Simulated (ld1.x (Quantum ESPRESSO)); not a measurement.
# At, TM: a sweep of the radius of the local potential, part 3 of 3

Aim: generate and test one potential in full, then change the radius of the local potential and see what happens to hardness, ghosts and transferability.

ld1.x (Quantum ESPRESSO) 7.5; first potential PBE, fully relativistic. The steps go on from the part before.

### Step 6. Now with radius of the local potential (bohr) = 0.68

The input, At.in:

```
 &input
   title='At', zed=85., rel=2, dft='PBE', iswitch=3,
   config='[Xe] 4f14 5d10 6s2 6p4', rel_dist='average',
   nld=5, rlderiv=1.90, eminld=-11.0, emaxld=5.0, deld=0.04
 /
 &inputp
   pseudotype=2, tm=.true., lloc=-2, rcloc=0.68,
   nlcc=.true., rcore=1.05,
   file_pseudopw='At.UPF', file_wfcaegen='ae.wfc', file_wfcncgen='nc.wfc', file_beta='beta', file_chi='chi'
 /
3
6S  1  0   2.00   0.00  1.65  1.65  0.0
5P  2  1   6.00   0.00  1.05  1.05  0.0
5D  3  2  10.00   0.00  1.75  1.75  0.0
 &test
   configts(1)='5p6 5d10 6s2 6p4'
 /
```

Launch:

```
ld1.x < At.in > At.out
```

Output in At.out (without the banner and most projector matrices):

```text
     Program LD1 v.7.5
     [... all-electron run as in step 2 ...]


     --------------------- Generating NC pseudopotential ---------------------

      Generating local potential from pseudized AE potential:
      Matching radius rcloc =   0.6800
      Enforcing V''(0)=0 (lloc=-2)

      Local pseudo, rcloc= 0.675 Estimated cut-off energy=    67.92 Ry

      Computing core charge for nlcc:

       r > 1.06 : true rho core
       r < 1.06 : rho core = a sin(br)/r    a=   5.43  b=   2.59

      Integrated core pseudo-charge :   6.53

     Fully relativistic calculation: |psi|^2

     Wfc 6S LC norm =  0.99984438 SC norm =  0.00014944 missing  0.00000618

     Wfc 5P LC norm =  0.99925392 SC norm =  0.00074605 missing  0.00000003

     Wfc 5P LC norm =  0.99937071 SC norm =  0.00062908 missing  0.00000021

     Wfc 5D LC norm =  0.99955809 SC norm =  0.00044174 missing  0.00000017

     Wfc 5D LC norm =  0.99958386 SC norm =  0.00041387 missing  0.00000227

      Wfc   6S  rcut= 1.661  Using Troullier-Martins method

      Wfc   5P  rcut= 1.059  Using Troullier-Martins method

      Wfc   5P  rcut= 1.059  Using Troullier-Martins method

      Wfc   5D  rcut= 1.746  Using Troullier-Martins method

      Wfc   5D  rcut= 1.746  Using Troullier-Martins method

     ------------------- End of pseudopotential generation -------------------

     [... all-electron run as in step 2 ...]


     Computing logarithmic derivative in   1.89386

       Warning: n=3, l=2 expected 0 nodes, found 1
       Setting wfc to zero for this iteration
       (This warning will only be printed once per wavefunction)

       Warning: n=3, l=1 expected 1 nodes, found 2
       Setting wfc to zero for this iteration
       (This warning will only be printed once per wavefunction)

     Computing logarithmic derivative in   1.89386
     Computing the partial wave expansion
     R is outside the sphere for l=    0 j= 0.50
     R is outside the sphere for l=    1 j= 0.50
     R is outside the sphere for l=    1 j= 1.50
     R is outside the sphere for l=    2 j= 1.50
     R is outside the sphere for l=    2 j= 2.50

     ---------------------- Testing the pseudopotential ----------------------

     At
     dirac relativistic calculation

     atomic number is 85.00   valence charge is 23.00
     dft =PBE   lsd =0 sic =0 latt =0  beta=0.20 tr2=1.0E-14
     mesh =1285 r(mesh) = 100.21809 xmin = -7.00 dx = 0.01250

     n l  j  nl             e AE (Ry)       e PS (Ry)    De AE-PS (Ry)
     2 1 0.5 5P   1( 2.00)      -10.84273      -10.84277        0.00004
     2 1 1.5 5P   1( 4.00)       -8.65150       -8.65169        0.00020
     3 2 1.5 5D   1( 4.00)       -3.72538       -3.72539        0.00000
     3 2 2.5 5D   1( 6.00)       -3.43718       -3.43719        0.00001
     1 0 0.5 6S   1( 2.00)       -2.03790       -2.03791        0.00001
     3 1 0.5 6P   1( 1.33)       -1.24349       -1.34516        0.10167  !
     3 1 1.5 6P   1( 2.67)       -0.99662       -1.12967        0.13305  !

     eps = 9.3E-15  iter = 26

     Etot =  -45854.505951 Ry,  -22927.252975 Ha, -623882.336273 eV
     Etotps =  -436.223990 Ry,    -218.111995 Ha,   -5935.129743 eV

     Ekin =     152.097786 Ry,      76.048893 Ha,    2069.395802 eV
     Encl =    -975.264387 Ry,    -487.632193 Ha,  -13269.147958 eV
     Ehrt =     337.866037 Ry,     168.933019 Ha,    4596.901622 eV
     Ecxc =     -43.610370 Ry,     -21.805185 Ha,    -593.349310 eV
     (Ecc =      -5.504037 Ry,      -2.752019 Ha,     -74.886242 eV)
     Epseu=      92.686943 Ry,      46.343471 Ha,    1261.070101 eV

     ---------------------- End of pseudopotential test ----------------------
```

Run time: 2 s. Hardware: 1 thread, shared host. (Generation and the later configuration tests together.)

The new file went through the configuration test as well (its log is not shown).

Energies count from the reference configuration 5p6 5d10 6s2 6p4; the error is all-electron less pseudo.

```csv
valence configuration,charge,ΔE all-electron (eV),error AE − PS (meV)
5p6 5d10 6s2 6p5,0,-10.698,+1249
5p6 5d10 6s2 6p3,+2,18.935,-2130
5p6 5d10 6s2 6p2,+3,46.828,-5313
5p6 5d10 6s1 6p5,+1,13.181,+1677
5p5 5d10 6s2 6p5,+1,115.903,+2657
5p6 5d10 6s1 6p6,0,1.812,+2721
5p6 5d10 6s2 6p5.3,-0.3,-12.439,+1469
```

Compared with the first run, the loose cutoff goes from 180 Ry to 200 Ry, the largest test error goes from -651 to -5313 meV, a bound ghost stands, in more channels than before (s, f) and the phase difference near zero goes from 0.12 to 0.94 rad.

### Step 7. Changed: radius of the local potential (bohr) = 2.02

Edit At.in of step 6 so:

```diff
@@ -3,6 +3,6 @@
    config='[Xe] 4f14 5d10 6s2 6p4', rel_dist='average',
-   nld=5, rlderiv=1.90, eminld=-11.0, emaxld=5.0, deld=0.04
+   nld=5, rlderiv=2.20, eminld=-11.0, emaxld=5.0, deld=0.04
  /
  &inputp
-   pseudotype=2, tm=.true., lloc=-2, rcloc=0.68,
+   pseudotype=2, tm=.true., lloc=-2, rcloc=2.02,
    nlcc=.true., rcore=1.05,
```

Launch:

```
ld1.x < At.in > At.out
```

What the program wrote to At.out (without the banner and most projector matrices):

```text
     Program LD1 v.7.5
     [... all-electron run as in step 2 ...]


     --------------------- Generating NC pseudopotential ---------------------

      Generating local potential from pseudized AE potential:
      Matching radius rcloc =   2.0200
      Enforcing V''(0)=0 (lloc=-2)

      Local pseudo, rcloc= 2.029 Estimated cut-off energy=     7.74 Ry

      Computing core charge for nlcc:

       r > 1.06 : true rho core
       r < 1.06 : rho core = a sin(br)/r    a=   5.43  b=   2.59

      Integrated core pseudo-charge :   6.53

     Fully relativistic calculation: |psi|^2

     Wfc 6S LC norm =  0.99984438 SC norm =  0.00015117 missing  0.00000445

     Wfc 5P LC norm =  0.99925392 SC norm =  0.00074607 missing  0.00000001

     Wfc 5P LC norm =  0.99937071 SC norm =  0.00062923 missing  0.00000006

     Wfc 5D LC norm =  0.99955809 SC norm =  0.00044181 missing  0.00000010

     Wfc 5D LC norm =  0.99958386 SC norm =  0.00041513 missing  0.00000101

      Wfc   6S  rcut= 1.661  Using Troullier-Martins method

      Wfc   5P  rcut= 1.059  Using Troullier-Martins method

      Wfc   5P  rcut= 1.059  Using Troullier-Martins method

      Wfc   5D  rcut= 1.746  Using Troullier-Martins method

      Wfc   5D  rcut= 1.746  Using Troullier-Martins method

     ------------------- End of pseudopotential generation -------------------

     [... all-electron run as in step 2 ...]


     Computing logarithmic derivative in   2.20035

       Warning: n=2, l=1 expected 0 nodes, found 1
       Setting wfc to zero for this iteration
       (This warning will only be printed once per wavefunction)

       Warning: n=3, l=2 expected 0 nodes, found 1
       Setting wfc to zero for this iteration
       (This warning will only be printed once per wavefunction)

     Computing logarithmic derivative in   2.20035
     Computing the partial wave expansion
     R is outside the sphere for l=    0 j= 0.50
     R is outside the sphere for l=    1 j= 0.50
     R is outside the sphere for l=    1 j= 1.50
     R is outside the sphere for l=    2 j= 1.50
     R is outside the sphere for l=    2 j= 2.50

     ---------------------- Testing the pseudopotential ----------------------

     At
     dirac relativistic calculation

     atomic number is 85.00   valence charge is 23.00
     dft =PBE   lsd =0 sic =0 latt =0  beta=0.20 tr2=1.0E-14
     mesh =1285 r(mesh) = 100.21809 xmin = -7.00 dx = 0.01250

     n l  j  nl             e AE (Ry)       e PS (Ry)    De AE-PS (Ry)
     2 1 0.5 5P   1( 2.00)      -10.84273      -10.84277        0.00004
     2 1 1.5 5P   1( 4.00)       -8.65150       -8.65169        0.00020
     3 2 1.5 5D   1( 4.00)       -3.72538       -3.72539        0.00000
     3 2 2.5 5D   1( 6.00)       -3.43718       -3.43719        0.00001
     1 0 0.5 6S   1( 2.00)       -2.03790       -2.03791        0.00001
     3 1 0.5 6P   1( 1.33)       -1.24349       -0.97775       -0.26574  !
     3 1 1.5 6P   1( 2.67)       -0.99662       -0.85642       -0.14020  !

     eps = 2.7E-15  iter = 19

     Etot =  -45854.505951 Ry,  -22927.252975 Ha, -623882.336273 eV
     Etotps =  -418.343185 Ry,    -209.171593 Ha,   -5691.848996 eV

     Ekin =     141.364873 Ry,      70.682437 Ha,    1923.367081 eV
     Encl =    -707.575382 Ry,    -353.787691 Ha,   -9627.053508 eV
     Ehrt =     320.886466 Ry,     160.443233 Ha,    4365.882780 eV
     Ecxc =     -42.303615 Ry,     -21.151808 Ha,    -575.570007 eV
     (Ecc =      -5.504037 Ry,      -2.752019 Ha,     -74.886242 eV)
     Epseu=    -130.715527 Ry,     -65.357763 Ha,   -1778.475341 eV

     ---------------------- End of pseudopotential test ----------------------
```

Wall time 1.9 s (1 thread, shared host). (Generation and the later configuration tests together.)

The test run was repeated on this file; only its results are given.

Excitation and ionisation energies from 5p6 5d10 6s2 6p4, with the error of the potential.

```tsv
valence configuration	charge	ΔE all-electron (eV)	error AE − PS (meV)
5p6 5d10 6s2 6p5	0	-10.698	-2093
5p6 5d10 6s2 6p3	+2	18.935	+2851
5p6 5d10 6s2 6p2	+3	46.828	+6436
5p6 5d10 6s1 6p5	+1	13.181	-2664
5p5 5d10 6s2 6p5	+1	115.903	-3325
5p6 5d10 6s1 6p6	0	1.812	-4712
5p6 5d10 6s2 6p5.3	-0.3	-12.439	-2567
```


### Step 8. Comparison

The summary covers parts 1 to 3.

Cutoffs, loose and tight: the cutoffs (Ry, on a coarse ladder) from which the occupation-weighted sum of valence levels, in a spherical-Bessel basis at the reference potential, stays within 10 and 1 mRy of its value at 400 Ry; empty and scattering waves don't count. The number of plane waves in a given cell goes as the cutoff to the power 3/2; it is given for the loose cutoff, relative to the first potential. Test errors are all-electron less pseudo. The phase difference is the largest within 1 Ry of zero, over the channels with partial waves. A dash means not determined. The table holds 4 more runs of the series, not printed above.

| radius of the local potential (bohr) | outcome | cutoff, loose | cutoff, tight | plane waves, relative | bound ghosts | largest test error (meV) | phase difference near zero (rad) |
| --- | --- | --- | --- | --- | --- | --- | --- |
| 0.68 | generated | 200 Ry | 300 Ry | 1.17 | s, f | -5313 | 0.937 |
| 0.94 | generated | 180 Ry | 300 Ry | 1.00 | s | -1319 | 0.151 |
| 1.24 | failed: run_pseudo: Errors in PS-KS equation | – | – | – | – | – | – |
| 1.35 (first) | generated | 180 Ry | 300 Ry | 1.00 | s | -651 | 0.116 |
| 1.5 | failed: run_pseudo: Errors in PS-KS equation | – | – | – | – | – | – |
| 1.78 | generated | 180 Ry | 300 Ry | 1.00 | none | +3799 | 0.680 |
| 2.02 | generated | 180 Ry | 300 Ry | 1.00 | none | +6436 | 0.890 |

**Reading.** Over this range the loose cutoff hardly moves (180 Ry to 200 Ry). Bound ghosts show at 0.68, 0.94, 1.35. 

The first potential by itself. It has a bound ghost (s), a state that the atom doesn't have, and that rules the file out. Already in the reference configuration the 6p level is off by 222 meV; it has no partial wave or projector of its own. By total energies transferability is poor: the largest error is 651 meV on 46.8 eV, for 5p6 5d10 6s2 6p2. That test lies far up in energy; among those under 40 eV, nearer to bonding, the largest error is 192 meV.
